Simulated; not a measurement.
# CH8OSi2: reaction (reductive elimination), part 2 of 4

Aim: the minimum-energy path and barrier of the reaction (reductive elimination). The ends are relaxed first, then joined by a nudged elastic band. Meant to form: C2–H6; to break: Si1–C2, Si1–H6. The start is a guess near the saddle point, from which both ends are pulled out.

RKS PBE/def2-SVP. Earlier steps stand in the parts before.

**6. The output, continued: pulled along the bonds that form and break, towards end B**

The log, continued:

```text
relax step  10: F+E_penalty+E_count = -18950.04155786 eV  Δ(F+E_penalty+E_count) = -5.656e-2 eV  max|allowed force component| = 4.917e-1 eV/Å  E_restraint = 0.00411514 eV  max|allowed force component, restraints' pulls added| = 4.917e-1 eV/Å  Δτ_max = 0.1935 Å  (29 SCF iters, accepted)
  distance C 1 - H 5 = 1.1100 Å
  distance Si 0 - C 1 = 3.0840 Å
  distance Si 0 - H 5 = 2.6688 Å
these checks for a lower state are left out or cut short: starts, cluster_reference, orbital_swaps, neighbouring_geometries, increment
1157 factors; their error is unknown
mean field evaluation 96: about -18950.1477 eV, gradient 1.5e-1 eV
mean field -18950.06976467 eV, -696.4022190330 hartree, gradient 1.9e-5 eV, S^2 0.000000; 0 other end points of the search recorded, 0 dependent functions left out
the calculation of the forces begins
reference -18950.06980736 eV, -696.4022206020 hartree; 25, 25 occupied and 79, 79 virtual orbitals, 1157 factors
relax step  11: F+E_penalty+E_count = -18950.06976467 eV  Δ(F+E_penalty+E_count) = -2.821e-2 eV  max|allowed force component| = 6.978e-1 eV/Å  E_restraint = 0.01345333 eV  max|allowed force component, restraints' pulls added| = 9.275e-1 eV/Å  Δτ_max = 0.1992 Å  (27 SCF iters, accepted)
  distance C 1 - H 5 = 1.1097 Å
  distance Si 0 - C 1 = 3.0933 Å
  distance Si 0 - H 5 = 2.6788 Å
these checks for a lower state are left out or cut short: starts, cluster_reference, orbital_swaps, neighbouring_geometries, increment
1157 factors; their error is unknown
mean field -18950.13114868 eV, -696.4044748536 hartree, gradient 7.9e-6 eV, S^2 0.000000; 0 other end points of the search recorded, 0 dependent functions left out
the calculation of the forces begins
reference -18950.13119134 eV, -696.4044764215 hartree; 25, 25 occupied and 79, 79 virtual orbitals, 1157 factors
relax step  12: F+E_penalty+E_count = -18950.13114868 eV  Δ(F+E_penalty+E_count) = -6.138e-2 eV  max|allowed force component| = 1.924e-1 eV/Å  E_restraint = 0.00127675 eV  max|allowed force component, restraints' pulls added| = 1.924e-1 eV/Å  Δτ_max = 0.2000 Å  (29 SCF iters, accepted)
  distance C 1 - H 5 = 1.1086 Å
  distance Si 0 - C 1 = 3.0784 Å
  distance Si 0 - H 5 = 2.6636 Å
these checks for a lower state are left out or cut short: starts, cluster_reference, orbital_swaps, neighbouring_geometries, increment
1157 factors; their error is unknown
mean field -18950.15264973 eV, -696.4052650027 hartree, gradient 1.0e-5 eV, S^2 0.000000; 0 other end points of the search recorded, 0 dependent functions left out
the calculation of the forces begins
reference -18950.15269240 eV, -696.4052665709 hartree; 25, 25 occupied and 79, 79 virtual orbitals, 1157 factors
relax step  13: F+E_penalty+E_count = -18950.15264973 eV  Δ(F+E_penalty+E_count) = -2.150e-2 eV  max|allowed force component| = 1.829e-1 eV/Å  E_restraint = 0.00051541 eV  max|allowed force component, restraints' pulls added| = 6.044e-2 eV/Å  Δτ_max = 0.1999 Å  (28 SCF iters, accepted)
  distance C 1 - H 5 = 1.1094 Å
  distance Si 0 - C 1 = 3.0758 Å
  distance Si 0 - H 5 = 2.6607 Å
these checks for a lower state are left out or cut short: starts, cluster_reference, orbital_swaps, neighbouring_geometries, increment
1157 factors; their error is unknown
mean field -18950.15997131 eV, -696.4055340658 hartree, gradient 1.3e-5 eV, S^2 0.000000; 0 other end points of the search recorded, 0 dependent functions left out
the calculation of the forces begins
reference -18950.16001392 eV, -696.4055356319 hartree; 25, 25 occupied and 79, 79 virtual orbitals, 1157 factors
relax step  14: F+E_penalty+E_count = -18950.15997131 eV  Δ(F+E_penalty+E_count) = -7.322e-3 eV  max|allowed force component| = 2.503e-1 eV/Å  E_restraint = 0.00576196 eV  max|allowed force component, restraints' pulls added| = 6.087e-1 eV/Å  Δτ_max = 0.1953 Å  (28 SCF iters, accepted)
  distance C 1 - H 5 = 1.1138 Å
  distance Si 0 - C 1 = 3.0864 Å
  distance Si 0 - H 5 = 2.6701 Å
these checks for a lower state are left out or cut short: starts, cluster_reference, orbital_swaps, neighbouring_geometries, increment
1157 factors; their error is unknown
mean field evaluation 128: about -18950.1621 eV, gradient 2.6e-5 eV
mean field -18950.16207760 eV, -696.4056114705 hartree, gradient 2.6e-5 eV, S^2 0.000000; 0 other end points of the search recorded, 0 dependent functions left out
the calculation of the forces begins
reference -18950.16211990 eV, -696.4056130250 hartree; 25, 25 occupied and 79, 79 virtual orbitals, 1157 factors
relax step  15: F+E_penalty+E_count = -18950.16207760 eV  Δ(F+E_penalty+E_count) = -2.106e-3 eV  max|allowed force component| = 1.764e-1 eV/Å  E_restraint = 0.00030983 eV  max|allowed force component, restraints' pulls added| = 1.177e-1 eV/Å  Δτ_max = 0.0640 Å  (29 SCF iters, accepted)
  distance C 1 - H 5 = 1.1087 Å
  distance Si 0 - C 1 = 3.0744 Å
  distance Si 0 - H 5 = 2.6599 Å
1157 factors; their error is unknown
mean field -18950.16207760 eV, -696.4056114705 hartree, gradient 2.6e-5 eV, S^2 0.000000; 1 other end points of the search recorded, 0 dependent functions left out
the calculation of the forces begins
reference -18950.16211990 eV, -696.4056130250 hartree; 25, 25 occupied and 79, 79 virtual orbitals, 1157 factors
Total energy: -18950.16211990 eV, -696.4056130250 hartree
Atom 0 at     0.399877    -0.034875    -1.230074 Å, force     0.082633     0.028766    -0.147715 eV/Å
Atom 1 at     1.123498     0.058798     1.756440 Å, force    -0.010245     0.001437     0.176357 eV/Å
Atom 2 at     0.115036    -0.280294     1.440017 Å, force     0.045927     0.030118     0.031262 eV/Å
Atom 3 at     1.397621    -0.498865     2.675366 Å, force    -0.019909     0.041567    -0.059242 eV/Å
Atom 4 at     1.111296     1.146686     1.962589 Å, force    -0.004247    -0.063551    -0.019496 eV/Å
Atom 5 at     1.880920    -0.156704     0.975988 Å, force     0.002136     0.010807    -0.001485 eV/Å
Atom 6 at    -0.728332     1.227358    -1.179430 Å, force    -0.107424    -0.086868     0.009099 eV/Å
Atom 7 at    -2.383962     1.378002    -0.842216 Å, force     0.008816    -0.023030     0.021310 eV/Å
Atom 8 at    -2.733878     0.591162     0.402563 Å, force     0.016114     0.074494    -0.117687 eV/Å
Atom 9 at    -2.685677     2.836178    -0.641350 Å, force    -0.004256    -0.040763     0.026172 eV/Å
Atom 10 at    -3.188680     0.865799    -2.012306 Å, force     0.051762     0.018687     0.087354 eV/Å
Atom 11 at    -0.510018    -1.200345    -0.694888 Å, force    -0.061307     0.008334    -0.005929 eV/Å
Dipole moment:    -0.119625    -0.030523     0.189062 e Å
```

Wall time 30 s (2 threads of Arm Neoverse V1, shared host); peak memory 0.14 GiB.

Relaxation path:

| step | energy from step 1 (eV) | largest force component (eV/Å) |
| --- | --- | --- |
| 1 | 0.0000 | 4.2400 |
| 2 | 1.2459 | 6.5841 |
| 3 | 2.3611 | 7.8872 |
| 4 | 1.4269 | 9.0177 |
| 5 | -0.5005 | 6.0690 |
| 6 | -1.7880 | 2.8761 |
| 7 | -2.5471 | 0.8117 |
| 8 | -2.7171 | 0.6839 |
| 9 | -2.8253 | 0.2477 |
| 10 | -2.8818 | 0.4917 |
| 11 | -2.9100 | 0.6978 |
| 12 | -2.9714 | 0.1924 |
| 13 | -2.9929 | 0.1829 |
| 14 | -3.0002 | 0.2503 |
| 15 | -3.0023 | 0.1764 |

Step 1 is the start. Energies and forces in the table leave out the springs, which the log lists apart; the run stops on the force with the springs' pull added.

After: Bond lengths: C2–H3 1.110 Å, C2–H4 1.109 Å, C2–H5 1.107 Å, C2–H6 1.109 Å, Si1–O7 1.694 Å, O7–Si8 1.696 Å, Si8–H9 1.514 Å, Si8–H10 1.503 Å, Si8–H11 1.510 Å, Si1–H12 1.572 Å. Angles: H3–C2–H4 107.9°, H3–C2–H5 110.1°, H3–C2–H6 111.1°, H4–C2–H5 110.0°, H4–C2–H6 108.5°, H5–C2–H6 109.2°, Si1–O7–Si8 136.2°, O7–Si1–H12 99.0°, O7–Si8–H9 110.1°, O7–Si8–H10 108.0°, O7–Si8–H11 109.6°, H9–Si8–H10 110.4°, H9–Si8–H11 109.7°, H10–Si8–H11 109.0°.

Pairs that crossed the distance rule for bonds on the way: came closer C2–H6; moved apart Si1–C2, Si1–H6.

**7. End point B**

It starts where the restrained run ended.

File input.yaml:

```yaml
crystal:
  periodic: [false, false, false]
  atoms:
    - { symbol: Si, position_ang: [0.399877, -0.034875, -1.230074] }
    - { symbol: C, position_ang: [1.123498, 0.058798, 1.75644] }
    - { symbol: H, position_ang: [0.115036, -0.280294, 1.440017] }
    - { symbol: H, position_ang: [1.397621, -0.498865, 2.675366] }
    - { symbol: H, position_ang: [1.111296, 1.146686, 1.962589] }
    - { symbol: H, position_ang: [1.88092, -0.156704, 0.975988] }
    - { symbol: O, position_ang: [-0.728332, 1.227358, -1.17943] }
    - { symbol: Si, position_ang: [-2.383962, 1.378002, -0.842216] }
    - { symbol: H, position_ang: [-2.733878, 0.591162, 0.402563] }
    - { symbol: H, position_ang: [-2.685677, 2.836178, -0.64135] }
    - { symbol: H, position_ang: [-3.18868, 0.865799, -2.012306] }
    - { symbol: H, position_ang: [-0.510018, -1.200345, -0.694888] }
basis:
  gaussian: { orbitals: def2-SVP }
hamiltonian:
  xc: pbe
relax:
  f_tol: 0.03
  max_steps: 50
```

On the command line:

```
$ dft run input.yaml --threads 2 --pin off --max-ram 3072MiB --backend cpu --events-out ev --progress --plain --runs-dir out
```

Output (excerpt; [...] marks lines left out):

```text
Warning: RAYON_NUM_THREADS=2 ignored (pool sized by the plan → 2); use --threads N
[...]
[... 1 set-up line as earlier in the session ...]
[...]
1157 factors; their error is unknown
[...]
mean field -18950.16207572 eV, -696.4056114016 hartree, gradient 3.9e-5 eV, S^2 0.000000; 0 other end points of the search recorded, 0 dependent functions left out
[...]
reference -18950.16211814 eV, -696.4056129606 hartree; 25, 25 occupied and 79, 79 virtual orbitals, 1157 factors
[...]
relax step  12: F+E_penalty+E_count = -18950.20307107 eV  Δ(F+E_penalty+E_count) = -2.272e-3 eV  max|allowed force component| = 4.308e-2 eV/Å  Δτ_max = 0.0963 Å  (28 SCF iters, accepted)
[...]
relax step  13: F+E_penalty+E_count = -18950.20504840 eV  Δ(F+E_penalty+E_count) = -1.977e-3 eV  max|allowed force component| = 1.065e-1 eV/Å  Δτ_max = 0.0977 Å  (29 SCF iters, accepted)
[...]
1157 factors; their error is unknown
```

**8. The output, continued: end point B relaxed**

The log, continued:

```text
mean field -18950.20628142 eV, -696.4072359312 hartree, gradient 1.7e-5 eV, S^2 0.000000; 0 other end points of the search recorded, 0 dependent functions left out
the calculation of the forces begins
reference -18950.20632418 eV, -696.4072375025 hartree; 25, 25 occupied and 79, 79 virtual orbitals, 1157 factors
relax step  14: F+E_penalty+E_count = -18950.20628142 eV  Δ(F+E_penalty+E_count) = -1.233e-3 eV  max|allowed force component| = 1.045e-1 eV/Å  Δτ_max = 0.0588 Å  (30 SCF iters, accepted)
these checks for a lower state are left out or cut short: starts, cluster_reference, orbital_swaps, neighbouring_geometries, increment
1157 factors; their error is unknown
mean field -18950.20807106 eV, -696.4073016990 hartree, gradient 1.6e-5 eV, S^2 0.000000; 0 other end points of the search recorded, 0 dependent functions left out
the calculation of the forces begins
reference -18950.20811377 eV, -696.4073032688 hartree; 25, 25 occupied and 79, 79 virtual orbitals, 1157 factors
relax step  15: F+E_penalty+E_count = -18950.20807106 eV  Δ(F+E_penalty+E_count) = -1.790e-3 eV  max|allowed force component| = 1.011e-1 eV/Å  Δτ_max = 0.1153 Å  (28 SCF iters, accepted)
these checks for a lower state are left out or cut short: starts, cluster_reference, orbital_swaps, neighbouring_geometries, increment
1157 factors; their error is unknown
mean field -18950.20921200 eV, -696.4073436277 hartree, gradient 1.6e-5 eV, S^2 0.000000; 0 other end points of the search recorded, 0 dependent functions left out
the calculation of the forces begins
reference -18950.20925473 eV, -696.4073451981 hartree; 25, 25 occupied and 79, 79 virtual orbitals, 1157 factors
relax step  16: F+E_penalty+E_count = -18950.20921200 eV  Δ(F+E_penalty+E_count) = -1.141e-3 eV  max|allowed force component| = 8.517e-2 eV/Å  Δτ_max = 0.0714 Å  (30 SCF iters, accepted)
these checks for a lower state are left out or cut short: starts, cluster_reference, orbital_swaps, neighbouring_geometries, increment
1157 factors; their error is unknown
mean field evaluation 128: about -18950.2104 eV, gradient 3.9e-4 eV
mean field -18950.21035189 eV, -696.4073855182 hartree, gradient 1.6e-5 eV, S^2 0.000000; 0 other end points of the search recorded, 0 dependent functions left out
the calculation of the forces begins
reference -18950.21039460 eV, -696.4073870876 hartree; 25, 25 occupied and 79, 79 virtual orbitals, 1157 factors
relax step  17: F+E_penalty+E_count = -18950.21035189 eV  Δ(F+E_penalty+E_count) = -1.140e-3 eV  max|allowed force component| = 6.601e-2 eV/Å  Δτ_max = 0.0657 Å  (28 SCF iters, accepted)
these checks for a lower state are left out or cut short: starts, cluster_reference, orbital_swaps, neighbouring_geometries, increment
1157 factors; their error is unknown
mean field -18950.21113632 eV, -696.4074143455 hartree, gradient 1.6e-5 eV, S^2 0.000000; 0 other end points of the search recorded, 0 dependent functions left out
the calculation of the forces begins
reference -18950.21117908 eV, -696.4074159166 hartree; 25, 25 occupied and 79, 79 virtual orbitals, 1157 factors
relax step  18: F+E_penalty+E_count = -18950.21113632 eV  Δ(F+E_penalty+E_count) = -7.844e-4 eV  max|allowed force component| = 5.201e-2 eV/Å  Δτ_max = 0.0630 Å  (29 SCF iters, accepted)
these checks for a lower state are left out or cut short: starts, cluster_reference, orbital_swaps, neighbouring_geometries, increment
1157 factors; their error is unknown
mean field -18950.21170265 eV, -696.4074351575 hartree, gradient 1.6e-5 eV, S^2 0.000000; 0 other end points of the search recorded, 0 dependent functions left out
the calculation of the forces begins
reference -18950.21174544 eV, -696.4074367302 hartree; 25, 25 occupied and 79, 79 virtual orbitals, 1157 factors
relax step  19: F+E_penalty+E_count = -18950.21170265 eV  Δ(F+E_penalty+E_count) = -5.663e-4 eV  max|allowed force component| = 1.943e-2 eV/Å  Δτ_max = 0.0493 Å  (30 SCF iters, accepted)
these checks for a lower state are left out or cut short: starts, cluster_reference, orbital_swaps, neighbouring_geometries, increment
1157 factors; their error is unknown
mean field -18950.21191700 eV, -696.4074430348 hartree, gradient 1.6e-5 eV, S^2 0.000000; 0 other end points of the search recorded, 0 dependent functions left out
the calculation of the forces begins
reference -18950.21195984 eV, -696.4074446092 hartree; 25, 25 occupied and 79, 79 virtual orbitals, 1157 factors
relax step  20: F+E_penalty+E_count = -18950.21191700 eV  Δ(F+E_penalty+E_count) = -2.144e-4 eV  max|allowed force component| = 1.936e-2 eV/Å  Δτ_max = 0.0371 Å  (28 SCF iters, accepted)
these checks for a lower state are left out or cut short: starts, cluster_reference, orbital_swaps, neighbouring_geometries, increment
1157 factors; their error is unknown
mean field -18950.21202931 eV, -696.4074471620 hartree, gradient 1.7e-5 eV, S^2 0.000000; 0 other end points of the search recorded, 0 dependent functions left out
the calculation of the forces begins
reference -18950.21207219 eV, -696.4074487378 hartree; 25, 25 occupied and 79, 79 virtual orbitals, 1157 factors
relax step  21: F+E_penalty+E_count = -18950.21202931 eV  Δ(F+E_penalty+E_count) = -1.123e-4 eV  max|allowed force component| = 2.727e-2 eV/Å  Δτ_max = 0.0466 Å  (29 SCF iters, accepted)
1157 factors; their error is unknown
mean field evaluation 160: about -18950.2120 eV, gradient 1.7e-5 eV
mean field -18950.21202931 eV, -696.4074471620 hartree, gradient 1.7e-5 eV, S^2 0.000000; 1 other end points of the search recorded, 0 dependent functions left out
the calculation of the forces begins
reference -18950.21207219 eV, -696.4074487378 hartree; 25, 25 occupied and 79, 79 virtual orbitals, 1157 factors
Total energy: -18950.21207219 eV, -696.4074487378 hartree
Atom 0 at     0.361714    -0.320924    -1.362804 Å, force     0.002652     0.001972    -0.003311 eV/Å
Atom 1 at     1.114739     0.284149     1.840965 Å, force    -0.008192    -0.003234     0.013693 eV/Å
Atom 2 at     0.008861     0.256018     1.820804 Å, force     0.027268     0.000826     0.001326 eV/Å
Atom 3 at     1.494155    -0.527667     2.489777 Å, force    -0.011848     0.019662    -0.012912 eV/Å
Atom 4 at     1.457715     1.266594     2.216359 Å, force    -0.005580    -0.019256    -0.006130 eV/Å
Atom 5 at     1.526188     0.140816     0.815631 Å, force    -0.002517     0.002328     0.003695 eV/Å
Atom 6 at    -0.800771     0.902690    -1.414909 Å, force    -0.001333    -0.004474     0.004892 eV/Å
Atom 7 at    -2.374552     1.248303    -0.906459 Å, force    -0.004475     0.004616    -0.007021 eV/Å
Atom 8 at    -2.977638     0.051556    -0.217951 Å, force     0.002779     0.007721     0.000306 eV/Å
Atom 9 at    -2.328560     2.415562     0.038982 Å, force    -0.000769    -0.008608    -0.001143 eV/Å
Atom 10 at    -3.196403     1.616861    -2.108570 Å, force     0.003130    -0.003080     0.006041 eV/Å
Atom 11 at    -0.487748    -1.401058    -0.599127 Å, force    -0.001115     0.001526     0.000563 eV/Å
Dipole moment:    -0.132136     0.011927     0.181021 e Å
```

Wall time 41 s (2 threads of Arm Neoverse V1, shared host); peak memory 0.14 GiB.

The steps of the relaxation:

| step | energy from step 1 (eV) | largest force component (eV/Å) |
| --- | --- | --- |
| 1 | 0.0000 | 0.1764 |
| 2 | -0.0181 | 0.1325 |
| 3 | -0.0214 | 0.1016 |
| 4x | -0.0199 | 0.3817 |
| 5 | -0.0244 | 0.0545 |
| 6 | -0.0284 | 0.0581 |
| 7 | -0.0298 | 0.1998 |
| 8 | -0.0325 | 0.0678 |
| 9 | -0.0368 | 0.0549 |
| 10 | -0.0387 | 0.0497 |
| 11x | -0.0316 | 0.3337 |
| 12 | -0.0410 | 0.0431 |
| 13 | -0.0430 | 0.1065 |
| 14 | -0.0442 | 0.1045 |
| 15 | -0.0460 | 0.1011 |
| 16 | -0.0471 | 0.0852 |
| 17 | -0.0483 | 0.0660 |
| 18 | -0.0491 | 0.0520 |
| 19 | -0.0496 | 0.0194 |
| 20 | -0.0498 | 0.0194 |
| 21 | -0.0500 | 0.0273 |

Step 1 is the start. 2 steps were tried and not accepted (4, 11; marked x where the table lists them).

After: Bond lengths: C2–H3 1.106 Å, C2–H4 1.106 Å, C2–H5 1.106 Å, C2–H6 1.114 Å, Si1–O7 1.689 Å, O7–Si8 1.690 Å, Si8–H9 1.507 Å, Si8–H10 1.503 Å, Si8–H11 1.502 Å, Si1–H12 1.572 Å. Angles: H3–C2–H4 109.6°, H3–C2–H5 109.8°, H3–C2–H6 110.4°, H4–C2–H5 110.3°, H4–C2–H6 108.6°, H5–C2–H6 108.2°, Si1–O7–Si8 141.3°, O7–Si1–H12 98.1°, O7–Si8–H9 110.4°, O7–Si8–H10 108.6°, O7–Si8–H11 108.6°, H9–Si8–H10 110.0°, H9–Si8–H11 110.0°, H10–Si8–H11 109.2°.

(Continued in part 3 of 4.)
